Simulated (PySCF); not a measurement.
# C2H6AlOS− (SMILES CO[C]([AlH3-])=S): levels of theory compared

Wanted: a comparison of 6 runs (HF/STO-3G, B3LYP/6-31G*, BLYP/pcseg-1, B3LYP/def2-TZVP, CCSD(T)/STO-3G) of C2H6AlOS−. 

The results are computed with PySCF 2.14.0.

## (1) Starting point

C2H6AlOS−: 11 atoms, total charge -1, spin state singlet. SMILES: `CO[C]([AlH3-])=S`. Geometry: a GFN2-xTB relaxation, a rough one for these elements and not checked as a minimum. This is one conformer, not always the lowest.

Bond lengths: C1–O2 1.410 Å, O2–C3 1.348 Å, C3–Al4 2.049 Å, C3–S5 1.650 Å, C1–H6 1.091 Å, C1–H7 1.094 Å, C1–H8 1.094 Å, Al4–H9 1.617 Å, Al4–H10 1.579 Å, Al4–H11 1.618 Å. Some angles: C1–O2–C3 113.0°, O2–C3–Al4 132.6°, O2–C3–S5 115.2°, Al4–C3–S5 112.2°, O2–C1–H6 107.0°, O2–C1–H7 110.4°, O2–C1–H8 110.4°, C3–Al4–H9 102.4°, C3–Al4–H10 111.0°, C3–Al4–H11 102.4°.

## (2) Energy and gradient at HF/STO-3G (run 1)

Contents of input.py:

```python
from pyscf import gto, scf

molecule = gto.M(
    atom='''
C        0.232480      -0.815130       1.468560
O        0.647160       0.523710       1.313890
C        0.386280       1.018370       0.087450
Al      -0.484530       0.204800      -1.579120
S        0.846150       2.585140      -0.149760
H        0.514580      -1.122000       2.476610
H        0.717920      -1.452160       0.723670
H       -0.849880      -0.896410       1.333120
H       -1.943820      -0.227910      -1.032720
H       -0.531870       1.251390      -2.761060
H        0.465530      -1.069800      -1.880630
''',
    basis='sto-3g',
    verbose=4,
    charge=-1,
    max_memory=1860,
)

hf = scf.RHF(molecule)
hf.conv_tol = 1e-10
hf.kernel()
if not hf.converged:
    hf = hf.newton().run(hf.mo_coeff, hf.mo_occ)

etot = hf.e_tot
print('E(%s) = %.9f' % ('HF', etot))
grad = hf.nuc_grad_method().kernel()
hf.analyze()
```

Started as:

```sh
$ OMP_NUM_THREADS=1 python input.py
```

Output:

```text
PySCF version 2.14.0

[... 83 lines left out ...]
One-electron Energy =                -1628.900140005896446
[... 7 lines left out ...]
MO #3   energy= -20.1229477416103  occ= 2
[... 5 lines left out ...]
MO #9   energy= -5.91775186082559  occ= 2
[... 5 lines left out ...]
MO #15  energy= -0.771447267164863 occ= 2
[... 5 lines left out ...]
MO #21  energy= -0.273842960196798 occ= 2
[... 5 lines left out ...]
MO #27  energy= -0.0161979208336966 occ= 2
[... 5 lines left out ...]
MO #33  energy= 0.817148788664754  occ= 0
[... 5 lines left out ...]
MO #39  energy= 1.02496370105302   occ= 0
[... 54 lines left out ...]
WARN: System has nonzero charge -1; the dipole moment is origin-dependent.
Location of origin: [0. 0. 0.]

Dipole moment(X, Y, Z, Debye): -0.14750, -5.27577,  4.81863
```

Run time: 5.1 s. Hardware: 1 thread of Intel Xeon at 2.70GHz, shared host; peak memory 0.12 GiB.

## (3) Energy and forces at B3LYP/6-31G(d) (spherical functions) (run 2)

Contents of input.xyz:

```xyz
11

C      0.232480    -0.815130     1.468560
O      0.647160     0.523710     1.313890
C      0.386280     1.018370     0.087450
Al    -0.484530     0.204800    -1.579120
S      0.846150     2.585140    -0.149760
H      0.514580    -1.122000     2.476610
H      0.717920    -1.452160     0.723670
H     -0.849880    -0.896410     1.333120
H     -1.943820    -0.227910    -1.032720
H     -0.531870     1.251390    -2.761060
H      0.465530    -1.069800    -1.880630
```

Contents of input.py:

```python
import pyscf.grad
from pyscf import gto, dft

molecule = gto.M(
    atom='input.xyz',
    verbose=4,
    max_memory=1860,
    basis='6-31g*',
    charge=-1,
)

calc0 = dft.RKS(molecule)
calc0.xc = 'b3lyp'
calc0.conv_tol = 1e-10
calc0.grids.level = 5
calc0.kernel()
if not calc0.converged:
    calc0 = calc0.newton().run(calc0.mo_coeff, calc0.mo_occ)

energy = calc0.e_tot
print('E = %.10f Eh' % energy)
grad = calc0.Gradients().kernel()
calc0.analyze()
```

Started as:

```sh
$ OMP_NUM_THREADS=1 python input.py
```

Output:

```text
PySCF version 2.14.0

[... 81 lines left out ...]
converged SCF energy = -795.677435310377
[... 27 lines left out ...]
MO #6   energy= -7.72772937167472  occ= 2
[... 11 lines left out ...]
MO #18  energy= -0.337651428657098 occ= 2
[... 11 lines left out ...]
MO #30  energy= 0.194779143192754  occ= 0
[... 11 lines left out ...]
MO #42  energy= 0.421046604776915  occ= 0
[... 11 lines left out ...]
MO #54  energy= 0.818619510117501  occ= 0
[... 11 lines left out ...]
MO #66  energy= 1.14178565710428   occ= 0
[... 11 lines left out ...]
MO #78  energy= 1.93314664506825   occ= 0
[... 11 lines left out ...]
MO #90  energy= 3.08392878286167   occ= 0
[... 105 lines left out ...]
WARN: System has nonzero charge -1; the dipole moment is origin-dependent.
Location of origin: [0. 0. 0.]

Dipole moment(X, Y, Z, Debye): -0.14479, -5.95483,  5.48670
```

Wall time 77 s (1 thread of Intel Xeon at 2.70GHz, shared host); peak memory 0.89 GiB.

Runs 3 to 5 aren't shown in full; the table further down has their settings and results.

## (4) The energy at CCSD(T)/STO-3G (run 6)

Contents of calc.py:

```python
from pyscf import gto, cc

mol = gto.Mole()
mol.atom = [
    ('C', (0.232480, -0.815130, 1.468560)),
    ('O', (0.647160, 0.523710, 1.313890)),
    ('C', (0.386280, 1.018370, 0.087450)),
    ('Al', (-0.484530, 0.204800, -1.579120)),
    ('S', (0.846150, 2.585140, -0.149760)),
    ('H', (0.514580, -1.122000, 2.476610)),
    ('H', (0.717920, -1.452160, 0.723670)),
    ('H', (-0.849880, -0.896410, 1.333120)),
    ('H', (-1.943820, -0.227910, -1.032720)),
    ('H', (-0.531870, 1.251390, -2.761060)),
    ('H', (0.465530, -1.069800, -1.880630)),
]
mol.verbose = 3
mol.max_memory = 1860
mol.charge = -1
mol.basis = 'sto-3g'
mol.build()

myscf = mol.RHF()
myscf.conv_tol = 1e-10
myscf.kernel()
if not myscf.converged:
    myscf = myscf.newton().run(myscf.mo_coeff, myscf.mo_occ)

mycc = cc.CCSD(myscf, frozen=13)
mycc.kernel()
e_t = mycc.ccsd_t()
etot = mycc.e_tot + e_t
print('E(%s) = %.9f' % ('CCSD(T)', etot))
myscf.analyze()
```

Started as:

```sh
$ OMP_NUM_THREADS=1 python calc.py
```

Output:

```text
converged SCF energy = -784.165908368397
E(CCSD) = -784.4364005930064  E_corr = -0.2704922246096436
CCSD(T) correction = -0.00717023827195514
E(CCSD(T)) = -784.443570831
**** MO energy ****
MO #1   energy= -90.3594282190863  occ= 2
MO #2   energy= -57.5176794592404  occ= 2
MO #3   energy= -20.1229477416103  occ= 2
MO #4   energy= -10.9494621202798  occ= 2
MO #5   energy= -10.7897706228798  occ= 2
MO #6   energy= -8.2903605599767   occ= 2
MO #7   energy= -5.92216824846979  occ= 2
MO #8   energy= -5.92025108643411  occ= 2
MO #9   energy= -5.91775186082559  occ= 2
MO #10  energy= -4.44415109916348  occ= 2
MO #11  energy= -2.67393151090416  occ= 2
MO #12  energy= -2.67329724376671  occ= 2
MO #13  energy= -2.67326913543998  occ= 2
MO #14  energy= -1.16616117294148  occ= 2
MO #15  energy= -0.771447267164863 occ= 2
MO #16  energy= -0.665464711391481 occ= 2
MO #17  energy= -0.496268758911021 occ= 2
MO #18  energy= -0.44228992444143  occ= 2
MO #19  energy= -0.407061862749125 occ= 2
MO #20  energy= -0.35342559458709  occ= 2
MO #21  energy= -0.273842960196798 occ= 2
MO #22  energy= -0.249171736317442 occ= 2
MO #23  energy= -0.214920922367153 occ= 2
MO #24  energy= -0.110528210032027 occ= 2
MO #25  energy= -0.104408559730636 occ= 2
MO #26  energy= -0.0934652687921875 occ= 2
MO #27  energy= -0.0161979208336966 occ= 2
MO #28  energy= 0.0267039399091473 occ= 2
MO #29  energy= 0.475207067309068  occ= 0
MO #30  energy= 0.731326432203251  occ= 0
MO #31  energy= 0.74994104971977   occ= 0
MO #32  energy= 0.778646063700851  occ= 0
MO #33  energy= 0.817148788664754  occ= 0
MO #34  energy= 0.836555558921233  occ= 0
MO #35  energy= 0.851284925201408  occ= 0
MO #36  energy= 0.882850457347726  occ= 0
MO #37  energy= 0.892992127107605  occ= 0
MO #38  energy= 0.949410554097932  occ= 0
MO #39  energy= 1.02496370105302   occ= 0
 ** Mulliken atomic charges  **
charge of    0C =     -0.00602
charge of    1O =     -0.16570
charge of    2C =     -0.15965
charge of    3Al =      0.53472
charge of    4S =     -0.28242
charge of    5H =      0.01685
charge of    6H =      0.03318
charge of    7H =      0.03134
charge of    8H =     -0.34440
charge of    9H =     -0.31296
charge of   10H =     -0.34495

WARN: System has nonzero charge -1; the dipole moment is origin-dependent.
Location of origin: [0. 0. 0.]

Dipole moment(X, Y, Z, Debye): -0.14750, -5.27577,  4.81863
```

Wall time 2.7 s (1 thread of Intel Xeon at 2.70GHz, shared host); peak memory 0.13 GiB.

## (5) Overview of the runs

```
run                               level  integration grid  Cartesian functions  energy (Eh)  HOMO energy (eV)  LUMO energy (eV)  HOMO–LUMO gap (eV)  wall time
  1                           HF/STO-3G                 –                   no  -784.165908              0.73             12.93               12.20      5.1 s
  2  B3LYP/6-31G* (spherical functions)                 5                   no  -795.677435             -0.90              3.25                4.15       77 s
  3  B3LYP/6-31G* (Cartesian functions)                 5                  yes  -795.684342             -0.91              3.25                4.15       71 s
  4                        BLYP/pcseg-1                 5                   no  -795.575781             -0.05              2.39                2.44       99 s
  5                     B3LYP/def2-TZVP                 5                   no  -795.810759             -1.19              2.86                4.05    7.7 min
  6                      CCSD(T)/STO-3G                 –                   no  -784.443571              0.73             12.93               12.20      2.7 s
```

## (6) What came out

| quantity | value |
| --- | --- |
| run 6: total energy | -784.44357 Eh |
| run 6: HOMO energy (Hartree–Fock orbitals) | 0.73 eV |
| run 6: LUMO energy (Hartree–Fock orbitals) | 12.93 eV |
| run 6: HOMO–LUMO gap (to an unbound level, set by the basis) | 12.20 eV |
| run 6: correlation energy (13 core orbitals frozen) | -277.7 mEh |
| run 6: (T) correction | -7.17 mEh |
| run 6: T1 diagnostic | 0.018 |

In words: Over runs 1, 2, 3, 4, 5 the HOMO–LUMO gap runs from 2.44 eV (BLYP/pcseg-1) to 12.20 eV (HF/STO-3G). The two ends differ in method and basis. The empty levels of an anion lie above zero and hang on the basis. Totals of different functionals can't be ranked against each other. In runs 1, 6 the HOMO lies above zero, so the outermost electron may be held by the basis alone. In runs 1, 6 the basis is minimal, so the values are rough. All runs together took 12 min, the longest 7.7 min.
